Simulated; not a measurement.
# Si57Ge7 defect cell: levels of theory, part 4 of 4

Aim: for Si57Ge7 defect cell, compare levels of theory.

DFT LDA, scalar-relativistic, plane waves, PAW, and further levels as typed in the inputs. Earlier steps stand in the parts before.

## 5. Relaxing cell and atoms: r2SCAN

Against the reference cell of the series, the lattice is replaced; atoms are rattled by 0.01 Å.

File input.yaml:

```yaml
crystal:
  lattice:
    - [10.8884, 0.0, 0.0]
    - [0.0, 10.8884, 0.0]
    - [0.0, 0.0, 10.8884]
  atoms:
    - { symbol: Ge, position: [0.7504052271, -0.000303874, 0.2522324411] }
    - { symbol: Ge, position: [0.8747684764, 0.1251006666, 0.8764533642] }
    - { symbol: Ge, position: [0.7491649532, 0.7494566358, 0.0001722964] }
    - { symbol: Ge, position: [0.3746970446, 0.1239045547, 0.8748118397] }
    - { symbol: Ge, position: [0.6246704484, 0.3755542335, 0.3734710439] }
    - { symbol: Ge, position: [0.3743569496, 0.1260574474, 0.3767057887] }
    - { symbol: Ge, position: [0.4986121197, 0.7505922335, 0.7490994013] }
    - { symbol: Si, position: [-0.0007869413, -0.0008007413, -0.0003880349] }
    - { symbol: Si, position: [0.0009151389, 0.2506542938, 0.2500543186] }
    - { symbol: Si, position: [0.2496663322, 3.0205e-06, 0.2499027126] }
    - { symbol: Si, position: [0.250728347, 0.2494199592, -5.6895e-06] }
    - { symbol: Si, position: [0.1249071786, 0.1249519597, 0.1252288836] }
    - { symbol: Si, position: [0.1251815327, 0.3762259364, 0.3749202127] }
    - { symbol: Si, position: [0.3764341247, 0.374719102, 0.1245612474] }
    - { symbol: Si, position: [9.25188e-05, 0.0003264377, 0.5002476143] }
    - { symbol: Si, position: [0.0011865503, 0.2510463824, 0.7504540983] }
    - { symbol: Si, position: [0.2496911059, -9.24051e-05, 0.7512980769] }
    - { symbol: Si, position: [0.2502032017, 0.2487961747, 0.4993666974] }
    - { symbol: Si, position: [0.1244696069, 0.1260581947, 0.6249015797] }
    - { symbol: Si, position: [0.1270757015, 0.375603045, 0.8751146237] }
    - { symbol: Si, position: [0.3745998458, 0.3758928578, 0.6247789288] }
    - { symbol: Si, position: [-0.0007568821, 0.500521778, 1.17173e-05] }
    - { symbol: Si, position: [0.0010920436, 0.7499324113, 0.247373638] }
    - { symbol: Si, position: [0.2507249609, 0.4982754667, 0.2514132068] }
    - { symbol: Si, position: [0.251672757, 0.7496078107, -0.0010696722] }
    - { symbol: Si, position: [0.1237169152, 0.6258014535, 0.1248143729] }
    - { symbol: Si, position: [0.1244504611, 0.8747764413, 0.3769181098] }
    - { symbol: Si, position: [0.3753186137, 0.625684882, 0.3757135186] }
    - { symbol: Si, position: [0.3759353267, 0.8759747543, 0.1243475015] }
    - { symbol: Si, position: [-0.0001976303, 0.4993013112, 0.4993468616] }
    - { symbol: Si, position: [0.0010483705, 0.7495391834, 0.7499273067] }
    - { symbol: Si, position: [0.2493637023, 0.4994550138, 0.7507239245] }
    - { symbol: Si, position: [0.2495909133, 0.7495572167, 0.5004532876] }
    - { symbol: Si, position: [0.1254596519, 0.6257277677, 0.6251568315] }
    - { symbol: Si, position: [0.1233893493, 0.8755788697, 0.8754576698] }
    - { symbol: Si, position: [0.3759350663, 0.624222596, 0.8773151314] }
    - { symbol: Si, position: [0.373868166, 0.8756676401, 0.6250422057] }
    - { symbol: Si, position: [0.4995526132, 0.000749543, -0.0002584678] }
    - { symbol: Si, position: [0.4978549449, 0.2489279615, 0.2504203171] }
    - { symbol: Si, position: [0.7520553668, 0.2486395988, -1.55627e-05] }
    - { symbol: Si, position: [0.6263323661, 0.1255573549, 0.1246550266] }
    - { symbol: Si, position: [0.8736940923, 0.1233641754, 0.3743131169] }
    - { symbol: Si, position: [0.8746616495, 0.3729343906, 0.1234445143] }
    - { symbol: Si, position: [0.5002788734, -0.0003756221, 0.4993067571] }
    - { symbol: Si, position: [0.4996257309, 0.2492536784, 0.7508518388] }
    - { symbol: Si, position: [0.7515061479, 0.0019044263, 0.7506518844] }
    - { symbol: Si, position: [0.7506861914, 0.2513437194, 0.5015966063] }
    - { symbol: Si, position: [0.6263456567, 0.1261133715, 0.6244171297] }
    - { symbol: Si, position: [0.6235308232, 0.3758055847, 0.8749138235] }
    - { symbol: Si, position: [0.8749488712, 0.3741831484, 0.623805195] }
    - { symbol: Si, position: [0.5012877619, 0.5004271527, -0.0009781351] }
    - { symbol: Si, position: [0.5003585656, 0.7502806658, 0.2504792711] }
    - { symbol: Si, position: [0.7520510551, 0.4999681293, 0.2488247831] }
    - { symbol: Si, position: [0.6250335611, 0.6244063806, 0.1255038094] }
    - { symbol: Si, position: [0.625193364, 0.8753182302, 0.3744792153] }
    - { symbol: Si, position: [0.8753799262, 0.6245313765, 0.3754750554] }
    - { symbol: Si, position: [0.8747235543, 0.8739728459, 0.1254578484] }
    - { symbol: Si, position: [0.4993515173, 0.5013260728, 0.5004068148] }
    - { symbol: Si, position: [0.7504295445, 0.5000930759, 0.7499454906] }
    - { symbol: Si, position: [0.7478080363, 0.7511224519, 0.4992524962] }
    - { symbol: Si, position: [0.6258782391, 0.6244135864, 0.6248685515] }
    - { symbol: Si, position: [0.6247941021, 0.8740462371, 0.8748423009] }
    - { symbol: Si, position: [0.8754374804, 0.6246196151, 0.873839055] }
    - { symbol: Si, position: [0.8744735539, 0.8752294344, 0.6260536002] }
scf:
  occupations: { method: gaussian, width: 0.1 }
output:
  forces: true
  stress: false
  eigenvalues: true
hamiltonian:
  xc: r2scan
relax:
  f_tol: 0.01
  max_steps: 80
  cell: { stress_tol: 0.05, fix: [shape] }
kpoints:
  mp_grid: { grid: [2, 2, 2], shift: [0.5, 0.5, 0.5] }
```

Started as:

```
$ dft run input.yaml --threads 8 --pin off --max-ram 20480MiB --backend cpu --events-out ev --progress --plain --runs-dir out
```

Standard output:

```text
Warning: RAYON_NUM_THREADS=8 ignored (pool sized by the plan → 8); use --threads N
[... 2 set-up lines as earlier in the session ...]
Pseudopotential: Ge, paw, valence charge 14, recommended cutoff 500 eV (meta_gga), Ge.paw
Pseudopotential: Si, paw, valence charge 4, recommended cutoff 500 eV (meta_gga), Si.paw
Functional definition: r2SCAN
  parameter k0 = 0.174
  parameter k1 = 0.065
  parameter a1 = 4.9479
  exchange = r2scan_x(k0 = k0, k1 = k1, a1 = a1)
  correlation = r2scan_c
Crystal: 64 atoms, lattice volume = 1290.899 Å³
Basis set: ecut = 500 eV, 32795 PW (Γ), exchange–correlation on 320×320×320 points (64 copies of the dense FFT grid, shifted against one another)
Bands: 227, of which v1, the nominal top of the filled ones, is band 163 counted from 1 (162 counted from 0)
[... 2 set-up lines as earlier in the session ...]
k-points: 4 of 8 (time reversal used)
[... 3 set-up lines as earlier in the session ...]
PAW frozen core: Ge, regenerated for the run's functional (the file was generated under x = pbe(κ = 0.804, μ = 0.2195149727645171), c = pbe(β = 0.06672455060314922))
PAW frozen core: Si, regenerated for the run's functional (the file was generated under x = pbe(κ = 0.804, μ = 0.2195149727645171), c = pbe(β = 0.06672455060314922))
PAW one-centre angular grid: Ge, 590 points (default); XC on 160 Gauss nodes
PAW one-centre angular grid: Si, 302 points (default); XC on 160 Gauss nodes
[... 2 set-up lines as earlier in the session ...]
Functional: x = r2scan, c = r2scan; τ floored in thin density (d = 2e-4 eV/Å³)
SCF iter   1: F=—  HF=-66546.029688 eV  |F-HF|=—  |Δ(HF+E_count)|=         —  Δρ=3.90e-3  dr2=2.05e-1  dr2_τ=3.73e-1  ethr=1.77e-3  ⟨swp⟩=7.2  Hψ=4380  notcnv=0  defer=4
preconditioner: auto → Resta (q_TF=auto, 2.169 Å⁻¹)  ε∞=4.8  [insulator: Δε(μ)=1.328 eV  Ē_g=8.445 eV  σ=0.100 eV  W_gap=1.00  n_scr=250 (ndim 8)  ℏωp=16.5 eV  f_vac=0.000  D(μ)=0.00/eV (n_scr^D=0)  ε∞_Penn≈4.8]
SCF iter   2: F=—  HF=-66546.491227 eV  |F-HF|=—  |Δ(HF+E_count)|=   4.62e-1  Δρ=2.17e-3  dr2=4.65e-2  dr2_τ=3.15e-4  ethr=6.30e-5  ⟨swp⟩=2.0  Hψ=1724  notcnv=0  defer=232
SCF iter   3: F=—  HF=-66546.484536 eV  |F-HF|=—  |Δ(HF+E_count)|=   6.69e-3  Δρ=1.18e-3  dr2=1.30e-2  dr2_τ=9.80e-5  ethr=1.43e-5  ⟨swp⟩=2.0  Hψ=816  notcnv=0  defer=232
SCF iter   4: F=—  HF=-66546.481988 eV  |F-HF|=—  |Δ(HF+E_count)|=   2.55e-3  Δρ=7.53e-5  dr2=9.50e-5  dr2_τ=2.90e-6  ethr=3.97e-6  ⟨swp⟩=2.0  Hψ=1188  notcnv=0  defer=232
SCF iter   5: F=—  HF=-66546.481997 eV  |F-HF|=—  |Δ(HF+E_count)|=   8.64e-6  Δρ=2.24e-5  dr2=9.68e-6  dr2_τ=1.04e-7  ethr=2.91e-8  ⟨swp⟩=2.0  Hψ=1188  notcnv=0  defer=232
SCF iter   6: F=—  HF=-66546.482000 eV  |F-HF|=—  |Δ(HF+E_count)|=   3.11e-6  Δρ=7.20e-6  dr2=6.02e-7  dr2_τ=6.51e-9  ethr=2.97e-9  ⟨swp⟩=2.0  Hψ=1328  notcnv=0  defer=232
SCF iter   7: F=—  HF=-66546.482000 eV  |F-HF|=—  |Δ(HF+E_count)|=   6.50e-8  Δρ=2.65e-6  dr2=7.83e-8  dr2_τ=8.98e-10  ethr=3.07e-11  ⟨swp⟩=12.8  Hψ=5018  notcnv=0
SCF iter   8: F=-66546.482000 eV  HF=-66546.482000 eV  |F-HF|=9.17e-10  |Δ(HF+E_count)|=   2.42e-8  Δρ=8.27e-7  dr2=9.90e-9  dr2_τ=9.73e-11  ethr=2.40e-11  ⟨swp⟩=4.0  Hψ=2785  notcnv=0
SCF 1 converged in 8 iterations: F = -66546.482000 eV  dr2 = 9.90e-9
relax step   1: F+E_penalty+E_count = -66546.48200018 eV  Δ(F+E_penalty+E_count) = +0.000e0 eV  max|allowed force component| = 7.298e-1 eV/Å  Δτ_max = 0.0000 Å  P = +1.167 GPa  Ω = 1290.899 Å³  fix = [alpha, beta, gamma, b/a, c/a]  reactions: b/a +0.000, c/a +0.000 GPa; alpha -0.080, beta +0.036, gamma +0.008 GPa/rad  (8 SCF iters, dr2 threshold 1.00e-7 eV, accepted)
[... 13 lines left out ...]
relax step   2: F+E_penalty+E_count = -66546.84698740 eV  Δ(F+E_penalty+E_count) = -3.650e-1 eV  max|allowed force component| = 1.769e-1 eV/Å  Δτ_max = 0.0557 Å  P = +0.154 GPa  Ω = 1303.896 Å³  energy of the carried Pulay correction = -1.052e-3 eV  fix = [alpha, beta, gamma, b/a, c/a]  reactions: b/a +0.000, c/a -0.001 GPa; alpha -0.018, beta +0.007, gamma +0.001 GPa/rad  (6 SCF iters, dr2 threshold 6.40e-6 eV, accepted)
[... 21 lines left out ...]
relax step   4: F+E_penalty+E_count = -66546.86516181 eV  Δ(F+E_penalty+E_count) = -1.231e-3 eV  max|allowed force component| = 5.909e-3 eV/Å  Δτ_max = 0.0000 Å  P = -0.006 GPa  Ω = 1306.111 Å³  fix = [alpha, beta, gamma, b/a, c/a]  reactions: b/a -0.000, c/a -0.001 GPa; alpha -0.000, beta -0.002, gamma -0.001 GPa/rad  stress off target by 5.59e-3 GPa on what of the cell is left free  SCF on the basis re-selected at this cell (its energy is not comparable with the rows above)  (5 SCF iters)
[... 1 line left out ...]
SCF converged after 5 iterations
Free energy (F): -66546.865162 eV
Harris-Foulkes:  -66546.865162 eV  (|F-HF|=8.73e-10)
Internal energy: -66546.865162 eV  (E = F + TS)
E sigma→0 (E₀):  -66546.865162 eV
Fermi energy:    6.739405 eV
--- Per-component energies (eV) ---
  E_band       = -1021.077475
  E_kinetic    = 3081.199274
  E_local      = -23842.430891  (includes V_loc(G=0)·N_el)
  E_nonlocal   = 4366.707738
  E_hartree    = 10487.512217
  E_xc         = -3420.277717
  E_vxc        = -3311.769592  (∫ρ·V_xc dr)
  E_paw        = -43853.226687  (= ΣΔE_a)
  E_vpaw       = -2427.404081  (= ΣTr[D̂ρ^β])
  E_aug_tail   = 0.000293  (compensation charges beyond the density's cutoff)
  E_vtau       = 137.595374  (kinetic-family band-sum trace: ∫τ·v_τ [+ j·A + Jᵃ·Aᵃ] dr)
  E_ewald      = -13354.392349
  E_core_change = -11.957040  (= ΣΔE_core)
  E_smearing   = -0.000000  (= −TS)
  E_closure    = 0.000000  (closes the sum)
  Σ components = -66546.865162   (vs F -66546.865162, Δ=0.00e0)
--- Forces (eV/Å), atoms counted from 1 ---
  atom   1  Ge    -0.00047322     0.00293535    -0.00127093
  atom   2  Ge     0.00234861     0.00144132    -0.00075784
  atom   3  Ge     0.00080605    -0.00416917    -0.00244964
  atom   4  Ge    -0.00054512    -0.00153864     0.00007423
  atom   5  Ge    -0.00177231    -0.00124966     0.00056380
  atom   6  Ge    -0.00069254     0.00208258    -0.00032523
  atom   7  Ge     0.00068485    -0.00167868     0.00038300
  atom   8  Si    -0.00195909     0.00292318     0.00005861
  atom   9  Si     0.00015651    -0.00032327     0.00041097
  atom  10  Si    -0.00128008    -0.00006169     0.00072255
  atom  11  Si     0.00137202    -0.00038671    -0.00128368
  atom  12  Si     0.00004089     0.00179388    -0.00136218
  atom  13  Si     0.00077050     0.00207141    -0.00182004
  atom  14  Si     0.00176359    -0.00026363     0.00051695
  atom  15  Si    -0.00065573     0.00124467    -0.00143091
  atom  16  Si     0.00026289     0.00043152     0.00038473
  atom  17  Si     0.00238753     0.00123785     0.00149365
  atom  18  Si     0.00101947    -0.00084331     0.00006540
  atom  19  Si    -0.00117587    -0.00122410     0.00067089
  atom  20  Si    -0.00070238     0.00044634     0.00147052
  atom  21  Si     0.00098800    -0.00066316     0.00055857
  atom  22  Si     0.00167167    -0.00022287     0.00099715
  atom  23  Si     0.00018463    -0.00010290     0.00097414
  atom  24  Si    -0.00057252     0.00127920     0.00265373
  atom  25  Si     0.00119654     0.00132488     0.00085320
  atom  26  Si     0.00050206     0.00039083    -0.00081416
  atom  27  Si    -0.00020463    -0.00101273     0.00081775
  atom  28  Si     0.00017132    -0.00397289    -0.00182364
  atom  29  Si    -0.00086102     0.00043882    -0.00218853
  atom  30  Si    -0.00009958    -0.00218653    -0.00114736
  atom  31  Si     0.00007449     0.00038064     0.00131530
  atom  32  Si     0.00045737     0.00007046    -0.00005340
  atom  33  Si     0.00134549    -0.00094981     0.00210589
  atom  34  Si     0.00003266     0.00105567    -0.00072347
  atom  35  Si    -0.00119941    -0.00027814     0.00069640
  atom  36  Si     0.00034642    -0.00182809     0.00015746
  atom  37  Si    -0.00174262    -0.00064712    -0.00244244
  atom  38  Si    -0.00160506    -0.00260983    -0.00064780
  atom  39  Si     0.00114872    -0.00188263     0.00199472
  atom  40  Si     0.00073256    -0.00171267    -0.00014118
  atom  41  Si     0.00086877     0.00074004     0.00381050
  atom  42  Si    -0.00162322    -0.00266355     0.00008583
  atom  43  Si    -0.00018953     0.00004485     0.00062842
  atom  44  Si     0.00135039    -0.00059577     0.00029491
  atom  45  Si    -0.00184882    -0.00032405     0.00004794
  atom  46  Si    -0.00072178    -0.00039956    -0.00012379
  atom  47  Si    -0.00092460     0.00068012    -0.00370828
  atom  48  Si     0.00024537     0.00105274    -0.00020109
  atom  49  Si     0.00027571    -0.00068030    -0.00010534
  atom  50  Si    -0.00173380     0.00217273     0.00199421
  atom  51  Si    -0.00044510     0.00078480    -0.00417840
  atom  52  Si    -0.00040641     0.00099151    -0.00164261
  atom  53  Si     0.00590869     0.00061808    -0.00018088
  atom  54  Si    -0.00164792     0.00053033     0.00312733
  atom  55  Si     0.00072356     0.00086326    -0.00211329
  atom  56  Si    -0.00241635     0.00075430     0.00144814
  atom  57  Si    -0.00205233    -0.00039802     0.00203672
  atom  58  Si    -0.00317016    -0.00056682    -0.00032368
  atom  59  Si    -0.00061866     0.00014988     0.00161661
  atom  60  Si     0.00325232    -0.00049710    -0.00017438
  atom  61  Si     0.00164091     0.00110745    -0.00041580
  atom  62  Si    -0.00074561     0.00132946    -0.00083194
  atom  63  Si    -0.00113978     0.00275804    -0.00062824
  atom  64  Si     0.00049534    -0.00018737     0.00028154
  max |Σ_I F_I| component: 5.42e-6 eV/Å
--- Stress (GPa, compression-positive) ---
       -0.004843       0.001092       0.002235
        0.001092      -0.005813       0.000146
        0.002235       0.000146      -0.006110
  P = ⅓ Tr σ = -0.0056 GPa (-0.056 kbar)
--- Band table (eV) ---
[... 4 lines left out ...]
--- Relaxed structure (3 steps of the walk, 3 accepted, 1 SCFs on fresh bases) ---
  F+E_penalty+E_count = -66546.86516181 eV   max|allowed force component| = 5.909e-3 eV/Å   (the final SCF, on the basis selected at the relaxed cell)
  cell:  # Å, volume = 1306.1106 Å³
    - [10.93100239918787, -5.648401557256341e-146, 6.614652621509711e-145]
    - [-5.648401557256341e-146, 10.93100239918787, -2.4855676150136915e-145]
    - [6.614652621509711e-145, -2.4855676150136915e-145, 10.93100239918787]
  atoms:
    - { symbol: Ge, position: [0.7503683069672079, 0.0005081053286193562, 0.2508578457970384] }
    - { symbol: Ge, position: [0.8752488496861844, 0.12517531292494213, 0.8751992451640953] }
    - { symbol: Ge, position: [0.7509199970153935, 0.749676486667877, -0.00017375557907856298] }
    - { symbol: Ge, position: [0.37460079360986137, 0.1253156816972675, 0.8746763554904005] }
    - { symbol: Ge, position: [0.6255870212508107, 0.3749524363759595, 0.374975287116656] }
    - { symbol: Ge, position: [0.3746171394270568, 0.12474759820036709, 0.3747131271845415] }
    - { symbol: Ge, position: [0.4993055132963151, 0.749826903410727, 0.7501337315822922] }
    - { symbol: Si, position: [0.002589112238473141, -0.001328564571064221, 0.0011110976427422248] }
    - { symbol: Si, position: [0.00026586085585370543, 0.250523982845672, 0.25039684565136144] }
    - { symbol: Si, position: [0.24844329146334337, -0.0019645764841598346, 0.2484932349801304] }
    - { symbol: Si, position: [0.2480595552410133, 0.2516296760994308, 0.001514123229786131] }
    - { symbol: Si, position: [0.1248665409887081, 0.12513489119372062, 0.12557212227932582] }
    - { symbol: Si, position: [0.12485810553719816, 0.37573566324716645, 0.37513990905042677] }
    - { symbol: Si, position: [0.37401667922028603, 0.3756771685622997, 0.12482480366480847] }
    - { symbol: Si, position: [0.000466298741740746, -0.00015045712935002754, 0.5002721365702869] }
    - { symbol: Si, position: [0.001796896867041729, 0.2516407131459538, 0.748867491736512] }
    - { symbol: Si, position: [0.24785677339883036, -0.0011809142909986762, 0.7482578189847603] }
    - { symbol: Si, position: [0.24864480103716996, 0.2518173151173385, 0.5014945329302045] }
    - { symbol: Si, position: [0.12464149712043013, 0.1253303819433921, 0.624797831538225] }
    - { symbol: Si, position: [0.1250499235173295, 0.37541069450216635, 0.8750687011847358] }
    - { symbol: Si, position: [0.37472564449253254, 0.37599059893984976, 0.6255029724025833] }
    - { symbol: Si, position: [0.00045603918007079366, 0.4997671822964016, -0.00027226301779923666] }
    - { symbol: Si, position: [0.0010398571183942809, 0.7493493450599267, 0.2506402453669076] }
    - { symbol: Si, position: [0.25000272368614657, 0.5002275288611217, 0.2503899211492192] }
    - { symbol: Si, position: [0.2499005357501838, 0.7494316909976156, 0.00028351771365544654] }
    - { symbol: Si, position: [0.1250910213238007, 0.6247134166136488, 0.12522544567587013] }
    - { symbol: Si, position: [0.1246406395840227, 0.8746524165884582, 0.37493617351744324] }
    - { symbol: Si, position: [0.3741751883996664, 0.6252658032622131, 0.3753740897561155] }
    - { symbol: Si, position: [0.3751487013432547, 0.874012629380317, 0.12506469879093515] }
    - { symbol: Si, position: [-6.101526479337539e-5, 0.5005016907651358, 0.49978044772286484] }
    - { symbol: Si, position: [0.0002553463797088298, 0.7496841466791831, 0.7494989623156494] }
    - { symbol: Si, position: [0.24966525112738566, 0.5000661415900914, 0.7505730890228886] }
    - { symbol: Si, position: [0.24932625196422786, 0.7501037631217599, 0.4993523825934062] }
    - { symbol: Si, position: [0.12527071760404393, 0.6250768661785322, 0.6248106700573495] }
    - { symbol: Si, position: [0.1253376464520849, 0.8739728060137499, 0.8747274936937262] }
    - { symbol: Si, position: [0.3733232016399768, 0.6233216585837906, 0.8768778912185503] }
    - { symbol: Si, position: [0.3728227929935141, 0.8758962678199119, 0.6233194607901372] }
    - { symbol: Si, position: [0.5008891252006415, -0.0009166034267348802, 0.0014437668018099376] }
    - { symbol: Si, position: [0.49929680987039105, 0.250464332795516, 0.24675366882986785] }
    - { symbol: Si, position: [0.7485053583680844, 0.2523103950686622, 0.0010364536257706565] }
    - { symbol: Si, position: [0.6237912935676846, 0.1265932169936892, 0.12346946705465899] }
    - { symbol: Si, position: [0.8773247483286583, 0.12654877847028317, 0.37708658222597247] }
    - { symbol: Si, position: [0.8753862800220621, 0.3755649164634543, 0.12502153554649484] }
    - { symbol: Si, position: [0.5010316098296358, -0.0013176673985097077, 0.5015007524465394] }
    - { symbol: Si, position: [0.5018096821321173, 0.2517987715166928, 0.7483001538144687] }
    - { symbol: Si, position: [0.749025394611758, -0.0010661782239045337, 0.7484215475584279] }
    - { symbol: Si, position: [0.7521928158819552, 0.24865035173430852, 0.5020131577982565] }
    - { symbol: Si, position: [0.6255528172891871, 0.12472650817703779, 0.6248558850227199] }
    - { symbol: Si, position: [0.6250469641487206, 0.3761921226877632, 0.8747599763232969] }
    - { symbol: Si, position: [0.8759192283669669, 0.37517691616710935, 0.6250189088498292] }
    - { symbol: Si, position: [0.4993616968307262, 0.499622888998561, 0.0003329779452621922] }
    - { symbol: Si, position: [0.49923967861345114, 0.7492702786681922, 0.2508466968137729] }
    - { symbol: Si, position: [0.7519026253808702, 0.5017627763471847, 0.24890814574698444] }
    - { symbol: Si, position: [0.623451140625297, 0.6238105669789399, 0.12634285223431932] }
    - { symbol: Si, position: [0.6237811614014878, 0.8727548981900236, 0.37687307786757973] }
    - { symbol: Si, position: [0.8756943088544692, 0.6254421452699916, 0.3747195842280548] }
    - { symbol: Si, position: [0.8788897946517747, 0.8746229814328792, 0.12575936378335092] }
    - { symbol: Si, position: [0.4984390292155381, 0.5015019669156682, 0.501108463755792] }
    - { symbol: Si, position: [0.7508222408500016, 0.4993127474420373, 0.7495125581408741] }
    - { symbol: Si, position: [0.7506055150174732, 0.749026284004097, 0.49982358732517784] }
    - { symbol: Si, position: [0.6267151152369662, 0.6234690111078748, 0.6240091715095828] }
    - { symbol: Si, position: [0.6251111873725588, 0.8775837275897271, 0.8750878200219186] }
    - { symbol: Si, position: [0.8768545222209312, 0.6230617152175822, 0.8729921969769315] }
    - { symbol: Si, position: [0.8749611922561239, 0.87446699607284, 0.6246033551835322] }
```

It took 3.3 min on 8 threads of Intel Xeon Platinum 8259CL at 2.50GHz (Skylake/Cascade Lake), shared host; peak memory 7.8 GiB.

Relaxation path:

```csv
step,E - E(step 1) (eV/cell),largest force component (eV/Å),pressure (GPa),volume (Å³)
1,0.0000,0.7298,1.17,1290.90
2,-0.3650,0.1769,0.15,1303.90
3,-0.3819,0.0059,-0.01,1306.11
4,-0.3832,0.0059,-0.01,1306.11
```

Step 1 is the start. Step 4 repeats the geometry before it on a plane-wave basis chosen anew for that cell, so its energy need not be comparable with the rows above.

|  | before | after | change |
| --- | --- | --- | --- |
| a (Å) | 10.888 | 10.931 | +0.4 % |
| b (Å) | 10.888 | 10.931 | +0.4 % |
| c (Å) | 10.888 | 10.931 | +0.4 % |
| volume (Å³/atom) | 20.17 | 20.41 | +1.2 % |
| shortest distance (Å) | 2.320 | 2.346 | +1.1 % |
| space group (0.01 Å) | P1 | P1 | same |

## 6. Summary of results

What follows sums up all 4 parts.

```
step   level  energy (eV)  gap on the mesh (eV)     time
   2     LDA   -64202.717                  1.00    2 min
   3     PBE   -66305.569                  1.14  1.8 min
   4  PBEsol   -65199.203                  1.01  1.7 min
   5  r2SCAN   -66546.865                  1.34  3.3 min
```

Totals of different systems or levels have different zeros; only balanced differences at one level mean anything.

In words: The gap on the mesh runs from 1.00 eV with LDA to 1.34 eV with r2SCAN.
